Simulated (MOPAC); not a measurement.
# C2H8BNO (SMILES CCB(N)O) at PM6-DH+, part 2 of 2

MOPAC 23.2.5. The steps go on from the part before.

## Step 3: The doublet cation: a geometry optimisation at PM6-DH+

Contents of run.mop:

```
PM6-DH+ DISP DOUBLET CHARGE=1 UHF CYCLES=300 GNORM=0.05 THREADS=1 AUX(PRECISION=6)
PM6-DH+ optimise

C -1.254696 1 1.196775 1 0.080549 1
C 0.148361 1 0.828863 1 0.518891 1
B 0.647605 1 -0.507999 1 -0.175445 1
N -0.072344 1 -1.731949 1 -0.228681 1
O 1.918957 1 -0.432506 1 -0.731161 1
H -1.555021 1 2.170739 1 0.488697 1
H -1.330860 1 1.270667 1 -1.011855 1
H -1.999277 1 0.465585 1 0.414136 1
H 0.214631 1 0.683259 1 1.609363 1
H 0.873624 1 1.619069 1 0.256314 1
H 0.261345 1 -2.544683 1 -0.691930 1
H -0.993902 1 -1.803571 1 0.140019 1
H 2.312630 1 -1.174976 1 -1.146427 1
```

Launch:

```sh
mopac run.mop
```

run.out:

```text
MOPAC v23.2.5
PM6-DH+ CALCULATION RESULTS

 *  PM6-DH+    - CORRECT DISPERSION AND HYDROGEN BOND TERMS USING PM6-DH+
 *  DOUBLET    - SPIN STATE DEFINED AS A DOUBLET
 *  UHF        - UNRESTRICTED HARTREE-FOCK CALCULATION
 *
 *
 *
 *                 CHARGE ON SYSTEM = +1
 *
 *
 *
 *  THREADS=1  - MULTI-THREADING NOT USED
 *  CYCLES=    - DO A MAXIMUM OF 300 STEPS
 *  GNORM      - EXIT WHEN GRADIENT NORM DROPS BELOW 0.050
 *  AUX        - OUTPUT AUXILIARY INFORMATION
 *  DISP       - PRINT DISPERSION AND HYDROGEN BOND ENERGIES
PM6-DH+ DISP DOUBLET CHARGE=1 UHF CYCLES=300 GNORM=0.05 THREADS=1 AUX(PRECISION=6)
 PM6-DH+ optimise

   ATOM   CHEMICAL          X               Y               Z
  NUMBER   SYMBOL      (ANGSTROMS)     (ANGSTROMS)     (ANGSTROMS)

     1       C         -1.25469600  *   1.19677500  *   0.08054900  *
     2       C          0.14836100  *   0.82886300  *   0.51889100  *
     3       B          0.64760500  *  -0.50799900  *  -0.17544500  *
     4       N         -0.07234400  *  -1.73194900  *  -0.22868100  *
     5       O          1.91895700  *  -0.43250600  *  -0.73116100  *
     6       H         -1.55502100  *   2.17073900  *   0.48869700  *
     7       H         -1.33086000  *   1.27066700  *  -1.01185500  *
     8       H         -1.99927700  *   0.46558500  *   0.41413600  *
     9       H          0.21463100  *   0.68325900  *   1.60936300  *
    10       H          0.87362400  *   1.61906900  *   0.25631400  *
    11       H          0.26134500  *  -2.54468300  *  -0.69193000  *
    12       H         -0.99390200  *  -1.80357100  *   0.14001900  *
    13       H          2.31263000  *  -1.17497600  *  -1.14642700  *

          CARTESIAN COORDINATES

    NO.       ATOM           X           Y           Z

     1         C         -1.2547      1.1968      0.0805
     2         C          0.1484      0.8289      0.5189
     3         B          0.6476     -0.5080     -0.1754
     4         N         -0.0723     -1.7319     -0.2287
     5         O          1.9190     -0.4325     -0.7312
     6         H         -1.5550      2.1707      0.4887
     7         H         -1.3309      1.2707     -1.0119
     8         H         -1.9993      0.4656      0.4141
     9         H          0.2146      0.6833      1.6094
    10         H          0.8736      1.6191      0.2563
    11         H          0.2613     -2.5447     -0.6919
    12         H         -0.9939     -1.8036      0.1400
    13         H          2.3126     -1.1750     -1.1464

 "Third-Generation Hydrogen-Bonding Corrections for Semiempirical QM Methods and Force Fields"

           Empirical Formula: C2 H8 N O B  =    13 atoms

      MOLECULAR POINT GROUP   :   C1

 DOUBLET STATE CALCULATION

          UHF CALCULATION, NO. OF ALPHA ELECTRONS =   15
                           NO. OF BETA  ELECTRONS =   14

          Geometry optimization using EF

          DIAGONAL MATRIX USED AS START HESSIAN

 CYCLE:     1 TIME:   0.000 TIME LEFT:  2.00D  GRAD.:   170.105 HEAT:  104.6819
 CYCLE:     2 TIME:   0.004 TIME LEFT:  2.00D  GRAD.:   148.904 HEAT:  102.4856
 CYCLE:     3 TIME:   0.000 TIME LEFT:  2.00D  GRAD.:   123.180 HEAT:  100.1021
 CYCLE:     4 TIME:   0.004 TIME LEFT:  2.00D  GRAD.:    60.210 HEAT:  95.69511
 CYCLE:     5 TIME:   0.000 TIME LEFT:  2.00D  GRAD.:    59.409 HEAT:  95.41302
 CYCLE:     6 TIME:   0.000 TIME LEFT:  2.00D  GRAD.:    31.519 HEAT:  94.30471
 CYCLE:     7 TIME:   0.004 TIME LEFT:  2.00D  GRAD.:    17.929 HEAT:  93.88466
 CYCLE:     8 TIME:   0.000 TIME LEFT:  2.00D  GRAD.:    19.445 HEAT:  93.77265
 CYCLE:     9 TIME:   0.000 TIME LEFT:  2.00D  GRAD.:    15.801 HEAT:  93.58631
 CYCLE:    10 TIME:   0.004 TIME LEFT:  2.00D  GRAD.:    17.389 HEAT:  93.50838
[... 128 lines of further cycles ...]
 CYCLE:   139 TIME:   0.000 TIME LEFT:  2.00D  GRAD.:     0.161 HEAT:  87.74226
 CYCLE:   140 TIME:   0.000 TIME LEFT:  2.00D  GRAD.:     0.081 HEAT:  87.74224
 CYCLE:   141 TIME:   0.004 TIME LEFT:  2.00D  GRAD.:     1.940 HEAT:  87.74793
 CYCLE:   142 TIME:   0.000 TIME LEFT:  2.00D  GRAD.:     0.389 HEAT:  87.74235
 CYCLE:   143 TIME:   0.004 TIME LEFT:  2.00D  GRAD.:     0.267 HEAT:  87.74234
 CYCLE:   144 TIME:   0.000 TIME LEFT:  2.00D  GRAD.:     0.142 HEAT:  87.74233
 CYCLE:   145 TIME:   0.004 TIME LEFT:  2.00D  GRAD.:     0.126 HEAT:  87.74232
 CYCLE:   146 TIME:   0.000 TIME LEFT:  2.00D  GRAD.:     0.182 HEAT:  87.74233
 CYCLE:   147 TIME:   0.000 TIME LEFT:  2.00D  GRAD.:     0.126 HEAT:  87.74231
 CYCLE:   148 TIME:   0.004 TIME LEFT:  2.00D  GRAD.:     0.088 HEAT:  87.74229

 HEAT OF FORMATION IS ESSENTIALLY STATIONARY

 -------------------------------------------------------------------------------
 PM6-DH+ DISP DOUBLET CHARGE=1 UHF CYCLES=300 GNORM=0.05 THREADS=1 AUX(PRECISION=6)
 PM6-DH+ optimise

     GEOMETRY OPTIMISED USING EIGENVECTOR FOLLOWING (EF).
     SCF FIELD WAS ACHIEVED

                              PM6-DH+ CALCULATION

          FINAL HEAT OF FORMATION =         87.74229 KCAL/MOL =     367.11373 KJ/MOL

          TOTAL ENERGY            =     -20164.53229 KCAL/MOL = ELECTRONIC ENERGY + CORE-CORE REPULSION
          ENERGY OF ATOMS         =      20253.09636 KCAL/MOL
                              SUM =         88.56408 KCAL/MOL
          DISPERSION ENERGY       =         -0.82179 KCAL/MOL
                              SUM =         87.74229 KCAL/MOL = FINAL HEAT OF FORMATION

          TOTAL ENERGY            =       -874.41688 EV
          ELECTRONIC ENERGY       =      -3100.82303 EV
          CORE-CORE REPULSION     =       2226.40615 EV
          COSMO AREA              =        120.66 SQUARE ANGSTROMS
          COSMO VOLUME            =        106.02 CUBIC ANGSTROMS

          GRADIENT NORM           =          0.08839          =       0.02451 PER ATOM
          IONIZATION POTENTIAL    =         15.709500 EV
          ALPHA SOMO LUMO (EV)    =        -15.709 -4.747
          BETA  SOMO LUMO (EV)    =        -15.736 -7.282
          NO. OF ALPHA ELECTRONS  =         15
          NO. OF BETA  ELECTRONS  =         14
          MOLECULAR WEIGHT        =         72.9013         POINT GROUP:  C1

          MOLECULAR DIMENSIONS (Angstroms)

            Atom       Atom       Distance
            H    11    H     6     5.17694
            H    13    H     9     3.91868
            H    12    H    10     3.18673

          SCF CALCULATIONS        =        166

          WALL-CLOCK TIME         =      0.219 SECONDS
          COMPUTATION TIME        =      0.210 SECONDS

   ATOM   CHEMICAL          X               Y               Z
  NUMBER   SYMBOL      (ANGSTROMS)     (ANGSTROMS)     (ANGSTROMS)

     1       C         -0.96895479  *   1.38283533  *  -0.09559554  *
     2       C          0.03149651  *   0.61413383  *   0.73958508  *
     3       B          0.62317446  *  -0.51359676  *  -0.18658093  *
     4       N          0.07523461  *  -1.92497024  *   0.05505717  *
     5       O          1.50873277  *  -0.50692022  *  -1.18257331  *
     6       H         -1.35654631  *   2.25230024  *   0.47126313  *
     7       H         -0.54406632  *   1.80684288  *  -1.01623901  *
     8       H         -1.85584530  *   0.79759940  *  -0.37055315  *
     9       H         -0.42338474  *   0.23479692  *   1.67141642  *
    10       H          0.87839808  *   1.25716002  *   1.06203946  *
    11       H          0.50454286  *  -2.57289387  *   0.70479137  *
    12       H         -0.80723046  *  -2.23332419  *  -0.33564512  *
    13       H          1.96860587  *   0.27694506  *  -1.50528514  *

                             CARTESIAN COORDINATES

   1    C       -0.968954787     1.382835330    -0.095595536
   2    C        0.031496513     0.614133832     0.739585081
   3    B        0.623174457    -0.513596758    -0.186580928
   4    N        0.075234614    -1.924970243     0.055057173
   5    O        1.508732775    -0.506920218    -1.182573313
   6    H       -1.356546311     2.252300245     0.471263127
   7    H       -0.544066317     1.806842878    -1.016239009
   8    H       -1.855845300     0.797599398    -0.370553148
   9    H       -0.423384736     0.234796921     1.671416418
  10    H        0.878398077     1.257160023     1.062039465
  11    H        0.504542863    -2.572893865     0.704791366
  12    H       -0.807230456    -2.233324187    -0.335645116
  13    H        1.968605866     0.276945057    -1.505285140

           Empirical Formula: C2 H8 N O B  =    13 atoms

      MOLECULAR POINT GROUP   :   C1

          ALPHA EIGENVALUES
 -37.56675 -35.77313 -31.52743 -26.39351 -25.90128 -24.56519 -22.53745 -20.65937
 -19.76949 -19.24394 -18.87158 -18.13739 -17.56767 -16.39397 -15.70950  -4.74662
  -4.30618  -2.63614  -1.35232  -1.12141  -0.35881  -0.01958   0.68168   1.00404
   1.65140   1.82037   1.95737   2.77672

           BETA EIGENVALUES
 -35.69888 -35.37276 -31.49268 -26.24429 -25.78358 -23.93017 -21.85342 -20.55788
 -19.28120 -18.87722 -18.11023 -17.56021 -16.38120 -15.73612  -7.28226  -4.37344
  -4.19464  -2.28168  -1.09819  -0.82644  -0.04358   0.11070   0.69004   1.01638
   1.66093   1.82310   1.96492   2.77888

              NET ATOMIC CHARGES AND DIPOLE CONTRIBUTIONS

  ATOM NO.   TYPE          CHARGE      No. of ELECS.   s-Pop       p-Pop
    1          C          -0.457063        4.4571     1.07691     3.38016
    2          C          -0.356683        4.3567     1.09939     3.25729
    3          B           0.510039        2.4900     0.95230     1.53766
    4          N          -0.045457        5.0455     1.50343     3.54202
    5          O          -0.472770        6.4728     1.68227     4.79050
    6          H           0.193082        0.8069     0.80692
    7          H           0.165454        0.8345     0.83455
    8          H           0.159922        0.8401     0.84008
    9          H           0.169270        0.8307     0.83073
   10          H           0.185920        0.8141     0.81408
   11          H           0.277910        0.7221     0.72209
   12          H           0.278300        0.7217     0.72170
   13          H           0.392076        0.6079     0.60792
 DIPOLE           X         Y         Z       TOTAL
 POINT-CHG.    -0.470    -3.247     1.242     3.508
 HYBRID         0.098    -0.517    -0.231     0.574
 SUM           -0.372    -3.763     1.011     3.915

          ATOMIC ORBITAL ELECTRON POPULATIONS

     Atom    s        px        py        pz
    1  C   1.07691   1.09314   1.14706   1.13996
    2  C   1.09939   1.11218   1.06355   1.08156
    3  B   0.95230   0.44271   0.57530   0.51964
    4  N   1.50343   1.19363   1.21798   1.13042
    5  O   1.68227   1.58640   1.60446   1.59965
    6  H   0.80692
    7  H   0.83455
    8  H   0.84008
    9  H   0.83073
   10  H   0.81408
   11  H   0.72209
   12  H   0.72170
   13  H   0.60792

                    (SZ)    =    0.500000
                    (S**2)  =    0.762292

          ATOMIC ORBITAL SPIN POPULATIONS

    Atom   Total    s     px     py     pz
         Atomic
    1  C -0.0002 -0.000 -0.000  0.001 -0.001
    2  C  0.0530  0.005  0.004  0.035  0.009
    3  B -0.0737 -0.009 -0.011 -0.040 -0.014
    4  N  1.0982  0.057  0.264  0.221  0.557
    5  O  0.0263  0.000  0.010  0.004  0.012
    6  H  0.0023  0.002
    7  H  0.0001  0.000
    8  H  0.0004  0.000
    9  H -0.0024 -0.002
   10  H  0.0008  0.001
   11  H -0.0502 -0.050
   12  H -0.0504 -0.050
   13  H -0.0043 -0.004

 *                    *
 * JOB ENDED NORMALLY *
 *                    *

 TOTAL JOB TIME:             0.22 SECONDS

 == MOPAC DONE ==
```

Run time: 0.24 s. Hardware: 1 thread of Intel Xeon 6975P-C (Granite Rapids), shared host.

Step by step:

| step | energy from the first frame kept (eV) | largest force (eV/Å) |
| --- | --- | --- |
| 0 | 0.0000 | 5.9760 |
| 6 | -0.4682 | 0.3290 |
| 12 | -0.4990 | 0.1531 |
| 18 | -0.5215 | 0.1486 |
| 24 | -0.5799 | 1.0255 |
| 30 | -0.6368 | 0.1129 |
| 36 | -0.6435 | 0.0639 |
| 42 | -0.6567 | 0.1514 |
| 48 | -0.6820 | 0.2000 |
| 54 | -0.7095 | 0.1406 |
| 60 | -0.7174 | 0.0401 |
| 66 | -0.7191 | 0.0242 |
| 72 | -0.7202 | 0.0156 |
| 78 | -0.7204 | 0.0104 |
| 84 | -0.7205 | 0.0237 |
| 90 | -0.7206 | 0.0038 |
| 96 | -0.7206 | 0.0032 |
| 102 | -0.7215 | 0.0767 |
| 108 | -0.7264 | 0.1042 |
| 114 | -0.7308 | 0.0824 |
| 120 | -0.7342 | 0.0254 |
| 126 | -0.7346 | 0.0125 |
| 132 | -0.7346 | 0.0044 |
| 138 | -0.7346 | 0.0037 |
| 144 | -0.7346 | 0.0024 |
| 147 | -0.7346 | 0.0017 |

After the run. Bond lengths: C1–C2 1.513 Å, C2–B3 1.575 Å, B3–N4 1.533 Å, B3–O5 1.333 Å, C1–H6 1.108 Å, C1–H7 1.099 Å, C1–H8 1.098 Å, C2–H9 1.104 Å, C2–H10 1.111 Å, N4–H11 1.013 Å, N4–H12 1.013 Å, O5–H13 0.964 Å. Some angles: C1–C2–B3 106.7°, C2–B3–N4 115.6°, C2–B3–O5 133.3°, N4–B3–O5 111.1°, C1–C2–H9 111.6°, C1–C2–H10 111.7°, B3–C2–H9 113.9°, B3–C2–H10 107.4°, C2–C1–H6 110.3°, C2–C1–H7 113.8°.

## Step 4: What came out

The summary covers parts 1 to 2.

Level: PM6-DH+.

```
                                                               quantity            value
                                run 1, PM6-DH+: total energy at the end     -32.45532 Eh
                                          run 1, PM6-DH+: dipole moment           2.52 D
                                            run 1, PM6-DH+: HOMO energy        -10.03 eV
                                            run 1, PM6-DH+: LUMO energy          2.06 eV
                                          run 1, PM6-DH+: HOMO–LUMO gap         12.10 eV
                                      run 1, PM6-DH+: dispersion energy     -3.08 kJ/mol
                                      run 1, PM6-DH+: heat of formation  -113.7 kcal/mol
                                doublet cation: total energy at the end     -32.13423 Eh
                             doublet cation: HOMO energy (over α and β)        -15.71 eV
                             doublet cation: LUMO energy (over α and β)         -7.28 eV
                                      doublet cation: dispersion energy     -3.44 kJ/mol
                                      doublet cation: heat of formation    87.7 kcal/mol
                                                   doublet cation: ⟨S²⟩            0.762
adiabatic ionisation energy (to the doublet cation, no zero-point term)         8.734 eV
```

What this shows: The adiabatic ionisation energy (to the doublet cation, no zero-point term) is 8.73 eV (201 kcal/mol). The optimisation (run 1, PM6-DH+) took 134 steps and changed the energy by -0.125 eV. The optimisation (doublet cation) took 147 steps and changed the energy by -0.735 eV.
